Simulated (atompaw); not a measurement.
**A PAW (atompaw) potential for nickel, from input to tests**

Aim: build the potential from the settings below, then test how well it stands in for the atom: scattering, ghost states and the plane-wave cutoff that it needs.

The numbers are computed with atompaw 4.2.0.5 (LDA (PW92), scalar-relativistic, spin-unpolarised reference atom).

## (1) The atom and the settings

The settings as typed:

| Quantity | Value |
| --- | --- |
| element | nickel (Ni, Z = 28) |
| type | PAW |
| frozen core | [Ar] |
| valence charge | 10 |
| reference configuration | 3d8 4s2 4p0 |
| partial waves | 4s (bound): rc 2.70 bohr; 4s channel at 3.6 Ry: rc 3.00 bohr; 4p (bound, empty): rc 3.00 bohr; 4p channel at 4.1 Ry: rc 3.00 bohr; 3d (bound): rc 1.25 bohr; 3d channel at 0.05 Ry: rc 1.25 bohr |
| local potential | bessel scheme, radius 2.10 bohr |
| core correction | smooth core density matched at 1.95 bohr |
| augmentation charge | besselshape compensation charge, radius 2.25 bohr; PAW radius 3.00 bohr; waves and projectors: custom polynom gramschmidtortho |

The nodes and maxima of the atom's own shells, from an earlier all-electron run, set the scale for the radii.

All-electron outer shells of the reference configuration (LDA (PW92), scalar-relativistic, ld1.x):

```csv
shell,level (eV),outermost node (bohr),outermost maximum (bohr)
3s,-110.50,0.30,0.64
3p,-71.26,0.27,0.65
3d,-9.14,–,0.63
4s,-5.86,0.92,2.21
4p,-1.34,1.00,3.14
```

## (2) The generation run

Input file Ni.input:

```
Ni 28
LDA-PW scalarrelativistic loggrid 1500 logderivrange -3 5 201
4 4 3 0 0 0
4 1 0
3 2 8
0 0 0
c
c
c
v
c
c
v
v
2
3.00 2.25 2.10 1.95
y
3.6
n
y
4.1
n
y
0.05
n
custom polynom gramschmidtortho besselshape
bessel
2.70
3.00
3.00
3.00
1.25
1.25
PWSCFOUT
UPFDX 0.0125d0 UPFXMIN -7.d0 UPFZMESH 28.d0
END
```

Started as:

```console
$ atompaw < Ni.input > Ni.log
```

Output in the file Ni (summary file):

```text
 Completed calculations for Ni (AE)

 Exchange-correlation type: LDA, Perdew-Wang correlation

 Radial integration grid is logarithmic 
 r0 =   2.9784097E-04 h =   8.3395472E-03   n =      1500 rmax =   8.0000000E+01

 Scalar relativistic calculation

 AEatom converged in  44 iterations
   nz     =  28.00
   delta  =       4.685956971453E-17

 All Electron Orbital energies:         
  n  l      occupancy      energy
  1  0      2.0000000E+00 -6.0233002E+02
  2  0      2.0000000E+00 -7.2016137E+01
  3  0      2.0000000E+00 -8.1216694E+00
  4  0      2.0000000E+00 -4.3067018E-01
  2  1      6.0000000E+00 -6.2044206E+01
  3  1      6.0000000E+00 -5.2374989E+00
  4  1      0.0000000E+00 -9.8301093E-02
  3  2      8.0000000E+00 -6.7180013E-01

 Total energy
   Total                    :    -3036.12009910992674

 ---
 Completed calculations for Ni (SC)

 Exchange-correlation type: LDA, Perdew-Wang correlation

 Radial integration grid is logarithmic 
 r0 =   2.9784097E-04 h =   8.3395472E-03   n =      1500 rmax =   8.0000000E+01

 Scalar relativistic calculation

 SCatom converged in   1 iterations
   nz     =  28.00
   delta  =       9.069570882836E-17

 Valence Electron Orbital energies:         
  n  l      occupancy      energy
   4  0      2.0000000E+00 -4.3067018E-01
   4  1      0.0000000E+00 -9.8301092E-02
   3  2      8.0000000E+00 -6.7180013E-01

 Total energy
   Total                    :    -3036.12009910985807
   Valence                  :     -180.21060467992857

 PAW parameters: 
       lmax =            2
         rc =    3.0176839140733493     
        irc =         1107
   rc_shape =    2.2536970828958158     
    rc_vloc =    2.1082253355666856     
    rc_core =    1.9557614068611919     
   Vloc: truncated form - Vps(r)=A.sin(qr)/r for r<rc
   Projector type: polynomial pseudization + Gram-Schmidt ortho.
   Bessel compensation charge shape zeroed at   2.2537E+00

 Number of basis functions     6
 No.   n  nodes  l      Energy         Cp coeff         Occ
  1    4    3    0   -0.4306702E+00  0.1000000E+01  0.2000000E+01
  2  999    4    0    0.3600000E+01  0.7833149E-01  0.0000000E+00
  3    4    2    1   -0.9830109E-01  0.1000000E+01  0.0000000E+00
  4  999    3    1    0.4100000E+01  0.4447021E+00  0.0000000E+00
  5    3    0    2   -0.6718001E+00  0.1000000E+01  0.8000000E+01
  6  999    1    2    0.5000000E-01  0.1525826E-01  0.0000000E+00

 Eigenvalues of overlap operator (in the basis of projectors):
    1        4.02973343E-03
    2        3.64760207E-01
    3        7.83613192E-01
    4        8.26402770E-01
    5        7.34985221E+00
    6        1.09687088E+01

 Orbital leakage outside PAW augmentation regions
   orb  is_core?  %out_of_sphere
   1 0    T           0.00
   2 0    T           0.00
   3 0    T           0.00
   4 0    F          35.43
   2 1    T           0.00
   3 1    T           0.00
   4 1    F          70.42
   3 2    F           1.19

 Summary of PAW energies
   Total valence energy     :   -180.21061126609055
   Smooth energy            :     49.12407309358505
   One center               :   -229.33468435967561
   Smooth kinetic           :     44.69375474324409
   Vloc energy              :      8.30773033641847
   Smooth exch-corr         :     -7.45008888339672
   One-center xc            :   -113.96011913935089
```

Wall time 21 s (1 thread of Intel Xeon Platinum 8259CL at 2.50GHz, shared host).

All-electron and pseudo partial waves u(r) = r·R(r), from the program's wave files:

```
r (bohr)   3d AE   3d PS
   0.115  0.1276  0.0069
   0.231  0.4517  0.0521
   0.346  0.7365  0.1568
   0.462  0.9079  0.3186
   0.577  0.9745  0.5048
   0.692  0.9721  0.6732
   0.808  0.9299  0.7850
   0.923  0.8687  0.8203
   1.038  0.8001  0.7918
   1.154  0.7300  0.7298
   1.269  0.6631  0.6631
   1.385  0.5999  0.5999
   1.500  0.5422  0.5422
   1.615  0.4896  0.4896
   1.731  0.4415  0.4415
   1.846  0.3985  0.3985
   1.962  0.3594  0.3594
   2.077  0.3245  0.3245
   2.192  0.2931  0.2931
   2.308  0.2646  0.2646
   2.423  0.2392  0.2392
   2.538  0.2162  0.2162
   2.654  0.1954  0.1954
   2.769  0.1768  0.1768
   2.885  0.1599  0.1599
   3.000  0.1448  0.1448
```

## (3) Logarithmic derivatives

Taken from the files of the generation run. The phase is arctan(r·u′/u) with u = r·R, unwrapped, with energies in Ry. A pole is an energy at which the radial function vanishes at the test radius. The pseudo phase is shifted by a multiple of π to meet the all-electron one at the reference energy. Levels narrower than the energy grid can be missing from the poles. The last column is the largest difference on the grid between −1 and +1 Ry.

| channel | radius (bohr) | reference (Ry) | poles AE | poles PS | window around the reference with phases within 0.05 rad (Ry) | largest difference near zero (rad) |
| --- | --- | --- | --- | --- | --- | --- |
| s | 3.02 | -0.43 | 0.40 | 0.41 | the whole range | 0.001 |
| p | 3.02 | -0.10 | 1.24 | 1.23 | the whole range | 0.001 |
| d | 3.02 | -0.67 | -0.63, 2.78 | -0.63, 2.80 | below 4.5 | 0.001 |

Phases (rad) along the scan:

```csv
E (Ry),p AE,p PS,d AE,d PS
-3.00,1.367,1.367,1.385,1.385
-2.52,1.345,1.345,1.369,1.369
-2.04,1.315,1.315,1.347,1.347
-1.56,1.268,1.268,1.316,1.316
-1.08,1.185,1.185,1.254,1.254
-0.60,0.988,0.987,-1.675,-1.675
-0.12,0.165,0.165,-1.931,-1.931
0.36,-1.145,-1.146,-2.132,-2.132
0.84,-1.462,-1.464,-2.751,-2.750
1.32,-1.587,-1.589,-4.022,-4.019
1.80,-1.672,-1.674,-4.465,-4.463
2.28,-1.758,-1.761,-4.622,-4.620
2.76,-1.890,-1.894,-4.710,-4.707
3.24,-2.216,-2.223,-4.777,-4.772
3.72,-3.420,-3.425,-4.846,-4.836
4.20,-4.261,-4.262,-4.946,-4.921
4.68,-4.483,-4.484,-5.164,-5.082
```

## (4) Cutoff and ghost test in a Bessel basis

This step uses the generator's waves and projectors in a separate script. Basis: spherical Bessel functions vanishing at 20 bohr, q² up to the cutoff; potential fixed at the reference.

All-electron valence levels (Ry): 4s -0.4307, 4p -0.0983, 3d -0.6718. The lowest levels of each channel (Ry) by cutoff; the last column sums, over occupied levels, occupation times the distance from the level at 400 Ry. A positive value at high cutoff is not a bound level.

| cutoff (Ry) | s #1 | p #1 | d #1 | f #1 | Σ f·Δε (mRy) |
| --- | --- | --- | --- | --- | --- |
| 8 | -0.4306 | -0.0983 | 0.0641 | 0.1140 | 5887.6 |
| 15 | -0.4307 | -0.0983 | 0.0633 | 0.1140 | 5881.1 |
| 21 | -0.4307 | -0.0983 | 0.0546 | 0.1140 | 5811.3 |
| 35 | -0.4307 | -0.0983 | -0.4692 | 0.1140 | 1620.6 |
| 45 | -0.4307 | -0.0983 | -0.6285 | 0.1140 | 346.3 |
| 60 | -0.4307 | -0.0983 | -0.6682 | 0.1140 | 28.5 |
| 80 | -0.4307 | -0.0983 | -0.6691 | 0.1140 | 21.3 |
| 100 | -0.4307 | -0.0983 | -0.6711 | 0.1140 | 5.3 |
| 110 | -0.4307 | -0.0983 | -0.6715 | 0.1140 | 2.3 |
| 140 | -0.4307 | -0.0983 | -0.6716 | 0.1140 | 1.4 |
| 160 | -0.4307 | -0.0983 | -0.6717 | 0.1140 | 0.6 |
| 200 | -0.4307 | -0.0983 | -0.6718 | 0.1140 | 0.2 |
| 400 | -0.4307 | -0.0983 | -0.6718 | 0.1140 | 0.0 |

The sum stays within 10 mRy from 100 Ry and within 1 mRy from 160 Ry. The sum leaves out empty levels, which can need more. Ghost test: no level below the all-electron spectrum of its channel (s, p, d, f tested).

## (5) Summary of results

```
                                                quantity                     value
               cutoffs for 10 and 1 mRy, occupied levels         100 Ry and 160 Ry
                                            bound ghosts                none found
largest phase difference near zero energy, channels read                 0.001 rad
         lowest eigenvalue of the overlap (Bessel basis)                 0.016 (s)
        share of valence orbitals outside the PAW sphere  4s 35 %, 4p 70 %, 3d 1 %
                                                UPF file                   written
```

What this shows: By its cutoff, 100 Ry for the looser tolerance, it is hard. The slowest occupied level is 3d: taken alone it needs 100 Ry to come within 1 mRy, against 6 Ry or less for 4s. The Bessel-basis test finds no level below the valence levels. Near zero energy the phases of the channels with partial waves agree within 0.001 rad. These are tests on the free atom; a crystal test is still owed.
